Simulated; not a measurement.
**Mo3As: one candidate of a structure search**

The task: take a trial cell of Mo3As to zero force and stress.

Program: an electronic-structure code. Level of theory: DFT PBE, scalar-relativistic, plane waves, PAW. These are calculated values, not measurements.

**1. Starting point**

Symmetry: Im-3m, No. 229, cubic system. Conventional cell: a = 5.536 Å, b = 5.536 Å, c = 5.536 Å, α = 90.00°, β = 90.00°, γ = 90.00°. Around Mo (site symmetry 4/mmm) lie 4 Mo at 2.77 Å and 2 As at 2.77 Å. As (site symmetry m-3m) is surrounded by 6 Mo at 2.77 Å.

As a file:

```cif
data_structure
_symmetry_space_group_name_H-M 'P 1'
_symmetry_Int_Tables_number 1
_cell_length_a 4.7944
_cell_length_b 4.7944
_cell_length_c 4.7944
_cell_angle_alpha 109.471
_cell_angle_beta 109.471
_cell_angle_gamma 109.471
_cell_volume 84.83
loop_
_atom_site_label
_atom_site_type_symbol
_atom_site_fract_x
_atom_site_fract_y
_atom_site_fract_z
_atom_site_occupancy
Mo1 Mo 0.00000 0.50000 0.50000 1
Mo2 Mo 0.50000 0.00000 0.50000 1
Mo3 Mo 0.50000 0.50000 0.00000 1
As1 As 0.00000 0.00000 0.00000 1
```

Recipe of the guess: random cell by space group and Wyckoff sites (Im-3m, No. 229). The dimensions are guesses.

**2. A first look at the guess**

File input.yaml:

```yaml
crystal:
  lattice:
    - [-2.76802124, 2.76802124, 2.76802124]
    - [2.76802124, -2.76802124, 2.76802124]
    - [2.76802124, 2.76802124, -2.76802124]
  atoms:
    - { symbol: Mo, position: [0.0, 0.5, 0.5] }
    - { symbol: Mo, position: [0.5, 0.0, 0.5] }
    - { symbol: Mo, position: [0.5, 0.5, 0.0] }
    - { symbol: As, position: [0.0, 0.0, 0.0] }
basis:
  ecutwfc: 420
kpoints:
  mp_grid: { grid: [4, 4, 4] }
hamiltonian:
  xc: pbe
scf:
  occupations: { method: gaussian, width: 0.1 }
  lower_state_search: "off"
output:
  forces: true
  stress: true
  eigenvalues: true
```

Started as:

```bash
dft run input.yaml --threads 1 --pin off --max-ram 2560MiB --backend cpu --events-out ev --progress --plain --runs-dir out
```

Standard output, cut to the lines that bear on the results:

```text
[...]
SCF converged after 6 iterations
Free energy (F): -19719.312412 eV
[...]
E sigma→0 (E₀):  -19719.292762 eV
Entropy (-TS):   -0.039301 eV (-9.825 meV/atom)
Fermi energy:    13.407587 eV
[...]
--- Forces (eV/Å), atoms counted from 1 ---
  atom   1  Mo    -0.00000000    -0.00000000     0.00000000
  atom   2  Mo     0.00000000    -0.00000000     0.00000000
  atom   3  Mo     0.00000000    -0.00000000     0.00000000
  atom   4  As    -0.00000000     0.00000000    -0.00000000
[...]
--- Stress (GPa, compression-positive) ---
      -20.658112      -0.000000      -0.000000
        0.000000     -20.658112       0.000000
       -0.000000      -0.000000     -20.658112
  P = ⅓ Tr σ = -20.6581 GPa (-206.581 kbar)
--- Band table (eV; the first three rows and the last of 8) ---
[...]
```

Run time: 1.7 s. Hardware: 1 thread of Arm Neoverse V1, shared host; peak memory 0.33 GiB.

Read-out: pressure -20.7 GPa, largest force 0.00 eV/Å, gap on this mesh none (metal). A cheap, loose relaxation comes first.

**3. Rough relaxation on the coarse mesh**

input.yaml, as its differences from that of step 2:

```diff
@@ -23 +23,6 @@
   eigenvalues: true
+relax:
+  adjacent_minimum: "off"
+  f_tol: 0.04
+  max_steps: 70
+  cell: { stress_tol: 0.4 }
```

Started as:

```bash
dft run input.yaml --threads 1 --pin off --max-ram 2560MiB --backend cpu --events-out ev --progress --plain --runs-dir out
```

Standard output:

```text
Warning: RAYON_NUM_THREADS=1 ignored (pool sized by the plan → 1); use --threads N
Engine: dft, aarch64-unknown-linux-gnu
Pseudopotentials: kind: paw
Pseudopotential: Mo, paw, valence charge 14, recommended cutoff 420 eV (normal), Mo.paw
Pseudopotential: As, paw, valence charge 15, recommended cutoff 420 eV (normal), As.paw
Functional definition: PBE
  parameter kappa = 0.804
  parameter beta = 0.06672455060314922
  exchange = pbe_x(kappa = kappa, mu = beta*pi^2/3)
  correlation = pbe_c(beta = beta)
Crystal: 4 atoms, lattice volume = 84.834 Å³
Basis set: ecut = 420 eV, 1601 PW (Γ), exchange–correlation on 72×72×72 points (8 copies of the dense FFT grid, shifted against one another)
Bands: 35, of which v1, the nominal top of the filled ones, is band 29 counted from 1 (28 counted from 0)
Symmetry: 48 space group operations
Space group: Im-3m (ITA 229), of the structure as read, at distance tolerance 4.4e-5 Å
k-points: 8 of 64
Non-local potential: Mo, projectors of the file, l = 0: 3, l = 1: 2, l = 2: 2, l = 3: 1
Non-local potential: As, projectors of the file, l = 0: 2, l = 1: 2, l = 2: 3, l = 3: 1
PAW form: soft (Blöchl's): semilocal exchange-correlation on the pseudo side does not see the compensation charge
PAW one-centre angular grid: Mo, 590 points (default); XC on 64 Gauss nodes
PAW one-centre angular grid: As, 590 points (default); XC on 64 Gauss nodes
Initial density: superposition of atomic densities (neutral atoms: chi_scale 0, normalization atom), corrected by the library's trained network
Initial wavefunctions: pseudopotential atomic-orbital guess
Functional: x = pbe(κ = 0.804, μ = 0.2195149727645171), c = pbe(β = 0.06672455060314922)
SCF iter   1: F=—  HF=-19719.318289 eV  |F-HF|=—  |Δ(HF+E_count)|=         —  Δρ=8.98e-3  dr2=4.42e-2  ethr=1.77e-3  ⟨swp⟩=5.0  Hψ=934  notcnv=0
preconditioner: auto → Kerker (q_TF=auto, 2.553 Å⁻¹)  [metal: Δε(μ)=0.018 eV  Ē_g=4.020 eV  σ=0.100 eV  W_gap=0.10  n_scr=18 (ndim 8)  ℏωp=19.3 eV  f_vac=0.000  D(μ)=8.13/eV (n_scr^D=86)]
SCF iter   2: F=—  HF=-19719.314259 eV  |F-HF|=—  |Δ(HF+E_count)|=   4.03e-3  Δρ=5.04e-3  dr2=1.30e-2  ethr=7.75e-5  ⟨swp⟩=1.5  Hψ=356  notcnv=0
SCF iter   3: F=—  HF=-19719.312361 eV  |F-HF|=—  |Δ(HF+E_count)|=   1.90e-3  Δρ=6.41e-4  dr2=2.39e-4  ethr=2.27e-5  ⟨swp⟩=2.2  Hψ=334  notcnv=0
SCF iter   4: F=—  HF=-19719.312416 eV  |F-HF|=—  |Δ(HF+E_count)|=   5.52e-5  Δρ=1.67e-4  dr2=9.07e-6  ethr=4.19e-7  ⟨swp⟩=2.0  Hψ=465  notcnv=0
SCF iter   5: F=—  HF=-19719.312411 eV  |F-HF|=—  |Δ(HF+E_count)|=   4.45e-6  Δρ=7.25e-5  dr2=2.30e-6  ethr=1.59e-8  ⟨swp⟩=2.0  Hψ=457  notcnv=0
SCF iter   6: F=-19719.312412 eV  HF=-19719.312412 eV  |F-HF|=7.43e-9  |Δ(HF+E_count)|=   7.72e-7  Δρ=1.21e-5  dr2=8.45e-8  ethr=1.75e-10  ⟨swp⟩=6.4  Hψ=1355  notcnv=0
SCF 1 converged in 6 iterations: F = -19719.312412 eV  dr2 = 8.45e-8
relax step   1: F+E_penalty+E_count = -19719.31241215 eV  Δ(F+E_penalty+E_count) = +0.000e0 eV  max|allowed force component| = 1.937e-29 eV/Å  Δτ_max = 0.0000 Å  P = -20.658 GPa  Ω = 84.834 Å³  (6 SCF iters, dr2 threshold 1.00e-7 eV, accepted)
Crystal: 4 atoms, lattice volume = 73.022 Å³
Basis set: ecut = 420 eV, 1433 PW (Γ), exchange–correlation on 72×72×72 points (8 copies of the dense FFT grid, shifted against one another)
Initial density: handed on by an earlier stage of this run
Initial wavefunctions: those handed on with the density
iter 1 solved again at ethr=2.72e-5 eV; its pass at ethr=3.10e-3 eV (dr2=1.55e-2 eV) is discarded
SCF iter   1: F=—  HF=-19720.349254 eV  |F-HF|=—  |Δ(HF+E_count)|=         —  Δρ=6.01e-3  dr2=1.55e-2  ethr=2.72e-5  ⟨swp⟩=1.0  Hψ=1515  notcnv=0
preconditioner: auto → Kerker (q_TF=auto, 2.618 Å⁻¹)  [metal: Δε(μ)=0.010 eV  Ē_g=4.664 eV  σ=0.100 eV  W_gap=0.06  n_scr=18 (ndim 8)  ℏωp=20.8 eV  f_vac=0.000  D(μ)=9.19/eV (n_scr^D=140)]
SCF iter   2: F=—  HF=-19720.351090 eV  |F-HF|=—  |Δ(HF+E_count)|=   1.84e-3  Δρ=3.74e-3  dr2=5.58e-3  ethr=2.72e-5  ⟨swp⟩=1.0  Hψ=280  notcnv=0
SCF iter   3: F=—  HF=-19720.352510 eV  |F-HF|=—  |Δ(HF+E_count)|=   1.42e-3  Δρ=4.70e-4  dr2=1.77e-4  ethr=9.78e-6  ⟨swp⟩=2.5  Hψ=447  notcnv=0
SCF iter   4: F=—  HF=-19720.352404 eV  |F-HF|=—  |Δ(HF+E_count)|=   1.06e-4  Δρ=1.72e-4  dr2=8.75e-6  ethr=3.10e-7  ⟨swp⟩=2.0  Hψ=468  notcnv=0
iter 5 did not close the SCF: its close was put off for the readings that it lacked (scf_convergence_deferred on its scf_iter line)
SCF iter   5: F=-19720.352415 eV  HF=-19720.352415 eV  |F-HF|=1.89e-7  |Δ(HF+E_count)|=   1.11e-5  Δρ=2.67e-5  dr2=1.96e-7  ethr=1.54e-8  ⟨swp⟩=2.0  Hψ=364  notcnv=0
SCF iter   6: F=-19720.352415 eV  HF=-19720.352415 eV  |F-HF|=1.28e-8  |Δ(HF+E_count)|=   2.28e-7  Δρ=6.53e-6  dr2=1.80e-8  ethr=3.43e-10  ⟨swp⟩=2.0  Hψ=1015  notcnv=0
SCF 2 converged in 6 iterations: F = -19720.352415 eV  dr2 = 1.80e-8
relax step   2: F+E_penalty+E_count = -19720.35241516 eV  Δ(F+E_penalty+E_count) = -1.040e0 eV  max|allowed force component| = 1.713e-29 eV/Å  Δτ_max = 0.0000 Å  P = -5.167 GPa  Ω = 73.022 Å³  energy of the carried Pulay correction = +1.967e-3 eV  (6 SCF iters, dr2 threshold 4.00e-7 eV, accepted)
Crystal: 4 atoms, lattice volume = 69.787 Å³
Basis set: ecut = 420 eV, 1409 PW (Γ), exchange–correlation on 72×72×72 points (8 copies of the dense FFT grid, shifted against one another)
iter 1 solved again at ethr=3.14e-6 eV; its pass at ethr=3.10e-3 eV (dr2=1.79e-3 eV) is discarded
SCF iter   1: F=—  HF=-19720.386096 eV  |F-HF|=—  |Δ(HF+E_count)|=         —  Δρ=1.88e-3  dr2=1.72e-3  ethr=3.14e-6  ⟨swp⟩=2.0  Hψ=1446  notcnv=0
preconditioner: auto → Kerker (q_TF=auto, 2.638 Å⁻¹)  [metal: Δε(μ)=0.007 eV  Ē_g=4.869 eV  σ=0.100 eV  W_gap=0.04  n_scr=18 (ndim 8)  ℏωp=21.3 eV  f_vac=0.000  D(μ)=8.91/eV (n_scr^D=134)]
SCF iter   2: F=—  HF=-19720.386265 eV  |F-HF|=—  |Δ(HF+E_count)|=   1.68e-4  Δρ=1.14e-3  dr2=5.86e-4  ethr=3.02e-6  ⟨swp⟩=1.1  Hψ=281  notcnv=0
SCF iter   3: F=—  HF=-19720.386400 eV  |F-HF|=—  |Δ(HF+E_count)|=   1.35e-4  Δρ=2.39e-4  dr2=5.54e-5  ethr=1.03e-6  ⟨swp⟩=2.0  Hψ=343  notcnv=0
SCF iter   4: F=—  HF=-19720.386363 eV  |F-HF|=—  |Δ(HF+E_count)|=   3.63e-5  Δρ=8.50e-5  dr2=4.59e-6  ethr=9.71e-8  ⟨swp⟩=2.0  Hψ=458  notcnv=0
iter 5 did not close the SCF: its close was put off for the readings that it lacked (scf_convergence_deferred on its scf_iter line)
SCF iter   5: F=-19720.386364 eV  HF=-19720.386364 eV  |F-HF|=4.80e-8  |Δ(HF+E_count)|=   3.87e-7  Δρ=1.12e-5  dr2=6.01e-8  ethr=8.05e-9  ⟨swp⟩=2.2  Hψ=410  notcnv=0
SCF iter   6: F=-19720.386364 eV  HF=-19720.386364 eV  |F-HF|=3.13e-10  |Δ(HF+E_count)|=   5.38e-9  Δρ=2.83e-6  dr2=3.71e-9  ethr=1.05e-10  ⟨swp⟩=2.0  Hψ=920  notcnv=0
SCF 3 converged in 6 iterations: F = -19720.386364 eV  dr2 = 3.71e-9
relax step   3: F+E_penalty+E_count = -19720.38636385 eV  Δ(F+E_penalty+E_count) = -3.395e-2 eV  max|allowed force component| = 1.772e-29 eV/Å  Δτ_max = 0.0000 Å  P = +2.167 GPa  Ω = 69.787 Å³  energy of the carried Pulay correction = +2.559e-3 eV  (6 SCF iters, dr2 threshold 4.00e-7 eV, accepted)
Crystal: 4 atoms, lattice volume = 70.712 Å³
iter 1 solved again at ethr=3.20e-7 eV; its pass at ethr=3.10e-3 eV (dr2=1.82e-4 eV) is discarded
SCF iter   1: F=—  HF=-19720.392001 eV  |F-HF|=—  |Δ(HF+E_count)|=         —  Δρ=5.60e-4  dr2=1.69e-4  ethr=3.20e-7  ⟨swp⟩=2.8  Hψ=1392  notcnv=0
preconditioner: auto → Kerker (q_TF=auto, 2.632 Å⁻¹)  [metal: Δε(μ)=0.009 eV  Ē_g=4.804 eV  σ=0.100 eV  W_gap=0.05  n_scr=18 (ndim 8)  ℏωp=21.2 eV  f_vac=0.000  D(μ)=8.74/eV (n_scr^D=134)]
SCF iter   2: F=—  HF=-19720.392013 eV  |F-HF|=—  |Δ(HF+E_count)|=   1.19e-5  Δρ=3.39e-4  dr2=5.77e-5  ethr=2.97e-7  ⟨swp⟩=1.0  Hψ=280  notcnv=0
SCF iter   3: F=—  HF=-19720.392024 eV  |F-HF|=—  |Δ(HF+E_count)|=   1.08e-5  Δρ=7.37e-5  dr2=5.55e-6  ethr=1.01e-7  ⟨swp⟩=2.0  Hψ=333  notcnv=0
SCF iter   4: F=—  HF=-19720.392021 eV  |F-HF|=—  |Δ(HF+E_count)|=   2.91e-6  Δρ=2.68e-5  dr2=4.48e-7  ethr=9.73e-9  ⟨swp⟩=2.0  Hψ=452  notcnv=0
iter 5 did not close the SCF: its close was put off for the readings that it lacked (scf_convergence_deferred on its scf_iter line)
SCF iter   5: F=-19720.392021 eV  HF=-19720.392021 eV  |F-HF|=5.08e-9  |Δ(HF+E_count)|=   2.70e-8  Δρ=3.07e-6  dr2=4.48e-9  ethr=7.85e-10  ⟨swp⟩=2.2  Hψ=460  notcnv=0
SCF iter   6: F=-19720.392021 eV  HF=-19720.392021 eV  |F-HF|=7.28e-12  |Δ(HF+E_count)|=   1.38e-9  Δρ=8.34e-7  dr2=4.03e-10  ethr=7.86e-12  ⟨swp⟩=1.0  Hψ=784  notcnv=0
SCF 4 converged in 6 iterations: F = -19720.392021 eV  dr2 = 4.03e-10
relax step   4: F+E_penalty+E_count = -19720.39202077 eV  Δ(F+E_penalty+E_count) = -5.657e-3 eV  max|allowed force component| = 8.630e-29 eV/Å  Δτ_max = 0.0000 Å  P = -0.121 GPa  Ω = 70.712 Å³  energy of the carried Pulay correction = +2.387e-3 eV  (6 SCF iters, dr2 threshold 4.00e-7 eV, accepted)
Basis set: ecut = 420 eV, 1409 PW (Γ), exchange–correlation on 64×64×64 points (8 copies of the dense FFT grid, shifted against one another)
Initial wavefunctions: pseudopotential atomic-orbital guess (no wavefunctions were taken with the density)
iter 1 solved again at ethr=2.19e-8 eV; its pass at ethr=3.10e-3 eV (dr2=1.25e-5 eV) is discarded
SCF iter   1: F=—  HF=-19720.389512 eV  |F-HF|=—  |Δ(HF+E_count)|=         —  Δρ=2.99e-4  dr2=8.38e-6  ethr=2.19e-8  ⟨swp⟩=3.5  Hψ=1754  notcnv=0
preconditioner: auto → Kerker (q_TF=auto, 2.632 Å⁻¹)  [metal: Δε(μ)=0.056 eV  Ē_g=4.808 eV  σ=0.100 eV  W_gap=0.29  n_scr=18 (ndim 8)  ℏωp=21.2 eV  f_vac=0.000  D(μ)=8.80/eV (n_scr^D=134)]
SCF iter   2: F=—  HF=-19720.389507 eV  |F-HF|=—  |Δ(HF+E_count)|=   4.98e-6  Δρ=1.59e-4  dr2=2.50e-6  ethr=1.47e-8  ⟨swp⟩=2.1  Hψ=338  notcnv=0
SCF iter   3: F=—  HF=-19720.389512 eV  |F-HF|=—  |Δ(HF+E_count)|=   4.88e-6  Δρ=3.13e-5  dr2=1.08e-7  ethr=4.38e-9  ⟨swp⟩=2.2  Hψ=444  notcnv=0
SCF iter   4: F=—  HF=-19720.389512 eV  |F-HF|=—  |Δ(HF+E_count)|=   5.92e-8  Δρ=5.18e-6  dr2=8.72e-9  ethr=1.90e-10  ⟨swp⟩=2.0  Hψ=508  notcnv=0
iter 5 did not close the SCF: its close was put off for the readings that it lacked (scf_convergence_deferred on its scf_iter line)
SCF iter   5: F=-19720.389512 eV  HF=-19720.389512 eV  |F-HF|=1.09e-10  |Δ(HF+E_count)|=   1.09e-9  Δρ=9.03e-7  dr2=3.59e-10  ethr=1.53e-11  ⟨swp⟩=2.5  Hψ=469  notcnv=0
SCF iter   6: F=-19720.389512 eV  HF=-19720.389512 eV  |F-HF|=0.00e0  |Δ(HF+E_count)|=  7.28e-11  Δρ=1.15e-7  dr2=1.08e-11  ethr=1.00e-12  ⟨swp⟩=2.0  Hψ=858  notcnv=0
SCF 5 converged in 6 iterations: F = -19720.389512 eV  dr2 = 1.08e-11
relax step   5: F+E_penalty+E_count = -19720.38951194 eV  Δ(F+E_penalty+E_count) = +2.509e-3 eV  max|allowed force component| = 8.465e-29 eV/Å  Δτ_max = 0.0000 Å  P = -0.121 GPa  Ω = 70.712 Å³  stress off target by 1.21e-1 GPa  SCF on the basis re-selected at this cell (its energy is not comparable with the rows above)  (6 SCF iters)
basis re-selected at this cell: Δ(F+E_penalty+E_count) = +2.509e-3 eV, ΔP = -0.000 GPa vs the last step (what re-selecting the basis moved, of the pressure what is left beyond the Pulay correction that the steps carried, after the strain that the cell walked since its last selection, with what the two solves' SCF thresholds leave and, on support functions, any second-order correction that the steps lacked; it is no measure of the basis error at this ecutwfc). The dense FFT grid was sized anew with the basis: this SCF ran on 32×32×32 points, the steps before it on 36×36×36, so part of this shift can come from that change (see relax.cell in the input reference). This SCF's stress stands 1.21e-1 GPa from its target on what of the cell is left free (relax.cell.stress_tol is 4.00e-1 GPa) and its largest allowed force component is 8.46e-29 eV/Å (relax.f_tol is 4.00e-2 eV/Å): within both
SCF converged after 6 iterations
Free energy (F): -19720.389512 eV
Harris-Foulkes:  -19720.389512 eV  (|F-HF|=0.00e0)
Internal energy: -19720.345512 eV  (E = F + TS)
E sigma→0 (E₀):  -19720.367512 eV
Entropy (-TS):   -0.044000 eV (-11.000 meV/atom)
Fermi energy:    16.893248 eV
--- Per-component energies (eV) ---
  E_band       = -458.608746
  E_kinetic    = 1429.192760
  E_local      = -4259.278403  (includes V_loc(G=0)·N_el)
  E_nonlocal   = -235.350007
  E_hartree    = 1787.092910
  E_xc         = -627.738131
  E_vxc        = -763.790945  (∫ρ·V_xc dr)
  E_paw        = -11441.706914  (= ΣΔE_a)
  E_vpaw       = -203.568059  (= ΣTr[D̂ρ^β])
  E_aug_tail   = 0.000134  (compensation charges beyond the density's cutoff)
  E_ewald      = -6372.557862
  E_smearing   = -0.044000  (= −TS)
  E_closure    = -0.000000  (closes the sum)
  Σ components = -19720.389512   (vs F -19720.389512, Δ=0.00e0)
--- Forces (eV/Å), atoms counted from 1 ---
  atom   1  Mo    -0.00000000    -0.00000000     0.00000000
  atom   2  Mo     0.00000000     0.00000000    -0.00000000
  atom   3  Mo     0.00000000    -0.00000000    -0.00000000
  atom   4  As    -0.00000000     0.00000000    -0.00000000
  max |Σ_I F_I| component: 2.71e-28 eV/Å
--- Stress (GPa, compression-positive) ---
       -0.121398      -0.000000       0.000000
       -0.000000      -0.121398      -0.000000
       -0.000000      -0.000000      -0.121398
  P = ⅓ Tr σ = -0.1214 GPa (-1.214 kbar)
--- Band table (eV; the first three rows and the last of 8) ---
  k-point 0: bands = ["-43.9998", "-43.7152", "-43.7152", "-18.6839", "-18.6839", "-18.6556", "-18.6556", "-18.6556", "-18.5580", "-18.5580", "-18.5580", "-18.0761", "-18.0761", "-18.0761", "-17.1811", "-17.1811", "-17.1811", "4.7323", "12.6643", "12.6643", "12.6643", "13.0274", "13.5809", "13.5809", "15.3589", "15.3589", "15.3589", "17.7681", "17.7681", "18.2838", "18.2838", "18.2838", "19.8556", "19.8556", "19.8556"]
  k-point 1: bands = ["-43.9633", "-43.7519", "-43.7166", "-18.7320", "-18.7016", "-18.6673", "-18.6600", "-18.6558", "-18.5494", "-18.3721", "-18.3664", "-18.0772", "-18.0735", "-18.0106", "-17.3983", "-17.3884", "-17.1841", "5.1764", "12.0801", "12.4961", "13.3287", "13.3886", "13.5012", "13.9986", "14.6468", "15.2855", "15.8600", "17.3583", "17.6910", "18.1665", "18.3172", "18.5704", "19.4093", "19.4837", "20.1500"]
  k-point 2: bands = ["-43.9036", "-43.8117", "-43.7179", "-18.7728", "-18.7195", "-18.6775", "-18.6601", "-18.6559", "-18.5423", "-18.1055", "-18.0709", "-17.9932", "-17.9027", "-17.8984", "-17.8754", "-17.8312", "-17.1870", "5.7166", "11.1906", "12.3575", "12.6041", "13.7262", "15.1017", "15.1659", "15.6439", "16.1593", "16.2188", "16.5841", "16.6172", "16.8935", "17.6948", "17.7282", "18.4625", "18.5345", "19.4266"]
  k-point 7: bands = ["-43.9005", "-43.9005", "-43.6285", "-18.6839", "-18.6839", "-18.6553", "-18.6553", "-18.6553", "-18.6090", "-18.6090", "-18.6090", "-18.0313", "-18.0313", "-18.0313", "-17.1854", "-17.1854", "-17.1854", "5.2613", "13.6392", "13.6392", "13.6392", "13.6638", "13.6638", "13.8545", "14.1509", "14.1509", "14.1509", "17.4262", "17.4262", "17.6438", "17.6438", "17.6438", "19.7407", "19.7407", "19.7407"]
--- Relaxed structure (4 steps of the walk, 4 accepted, 1 SCFs on fresh bases) ---
  F+E_penalty+E_count = -19720.38951194 eV   max|allowed force component| = 8.465e-29 eV/Å   (the final SCF, on the basis selected at the relaxed cell)
  cell:  # Å, volume = 70.7124 Å³
    - [-2.6050243672865148, 2.6050243672865148, 2.6050243672865148]
    - [2.6050243672865148, -2.6050243672865148, 2.6050243672865148]
    - [2.6050243672865148, 2.6050243672865148, -2.6050243672865148]
  atoms:
    - { symbol: Mo, position: [-2.253080115156374e-34, 0.49999999999999994, 0.49999999999999994] }
    - { symbol: Mo, position: [0.49999999999999994, 1.5097337363120674e-34, 0.49999999999999994] }
    - { symbol: Mo, position: [0.49999999999999994, 0.49999999999999994, -2.594010494151231e-34] }
    - { symbol: As, position: [-4.246695559185449e-37, 1.449538750662461e-36, 1.0701672806448935e-36] }
```

It took 9.1 s on 1 thread of Arm Neoverse V1, shared host; peak memory 0.35 GiB.

Step by step:

| step | E - E(step 1) (eV/cell) | largest force component (eV/Å) | pressure (GPa) | volume (Å³) |
| --- | --- | --- | --- | --- |
| 1 | 0.0000 | 0.0000 | -20.66 | 84.83 |
| 2 | -1.0400 | 0.0000 | -5.17 | 73.02 |
| 3 | -1.0740 | 0.0000 | 2.17 | 69.79 |
| 4 | -1.0796 | 0.0000 | -0.12 | 70.71 |
| 5 | -1.0771 | 0.0000 | -0.12 | 70.71 |

Step 1 is the start. Step 5 repeats the geometry before it on a plane-wave basis chosen anew for that cell, so its energy need not be comparable with the rows above.

Lengths and angles in the start's conventional setting:

|  | before | after | change |
| --- | --- | --- | --- |
| a (Å) | 5.536 | 5.210 | -5.9 % |
| b (Å) | 5.536 | 5.210 | -5.9 % |
| c (Å) | 5.536 | 5.210 | -5.9 % |
| volume (Å³/atom) | 21.21 | 17.68 | -16.6 % |
| shortest distance (Å) | 2.768 | 2.605 | -5.9 % |
| space group (0.01 Å) | Im-3m | Im-3m | same |

Forces and stress were held to the start's 48 operations: a distortion of lower symmetry was not tested.

(Continued in part 2 of 2.)
